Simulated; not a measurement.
# FeCo: the cost of one run

Computed with an electronic-structure code (DFT PBE, scalar-relativistic, plane waves, PAW, unless a step's input says otherwise).

2 further runs of the same task are left out: 2 that didn't finish.

**1. The starting structure**

It takes space group Cmmm (No. 65, orthorhombic). The conventional cell has a = 2.833 Å, b = 4.014 Å, c = 3.995 Å, α = 90.00°, β = 90.00°, γ = 90.00°. Fe (site symmetry mmm) has 4 Co at 2.45 Å and 4 Fe at 2.46 Å as nearest neighbours. Co (site symmetry mmm) is surrounded by 4 Fe at 2.45 Å and 4 Co at 2.46 Å.

As a file:

```
Fe Co
1.0
     1.41673   -2.00725    0.00000
     1.41673    2.00725    0.00000
     0.00000    0.00000    3.99452
Fe Co
1 1
Direct
  0.50000 0.50000 0.50000
  0.00000 0.00000 0.00000
```

Source of the structure: the Materials Project (structure only).

**2. Quick check of gap, pressure and forces**

The input, input.yaml:

```yaml
crystal:
  lattice:
    - [1.41672541, -2.00724855, 0.0]
    - [1.41672541, 2.00724855, 0.0]
    - [0.0, 0.0, 3.99452023]
  atoms:
    - { symbol: Fe, position: [0.5, 0.5, 0.5], spin: 4.0 }
    - { symbol: Co, position: [0.0, 0.0, 0.0], spin: 3.0 }
basis:
  ecutwfc: 420
kpoints:
  mp_grid: { grid: [8, 8, 4] }
hamiltonian:
  xc: pbe
scf:
  occupations: { method: gaussian, width: 0.1 }
  lower_state_search: "off"
output:
  forces: true
  stress: true
  eigenvalues: true
  populations: true
magnetization:
  spin_polarized: true
```

Launch:

```console
$ dft run input.yaml --threads 1 --pin off --max-ram 2560MiB --backend cpu --events-out ev --progress --plain --runs-dir out
```

Q: Estimate wall time and peak memory on 1 thread of Intel Xeon at 2.50GHz (Skylake/Cascade Lake), shared host.

About 13 s, with a peak of 0.36 GiB.
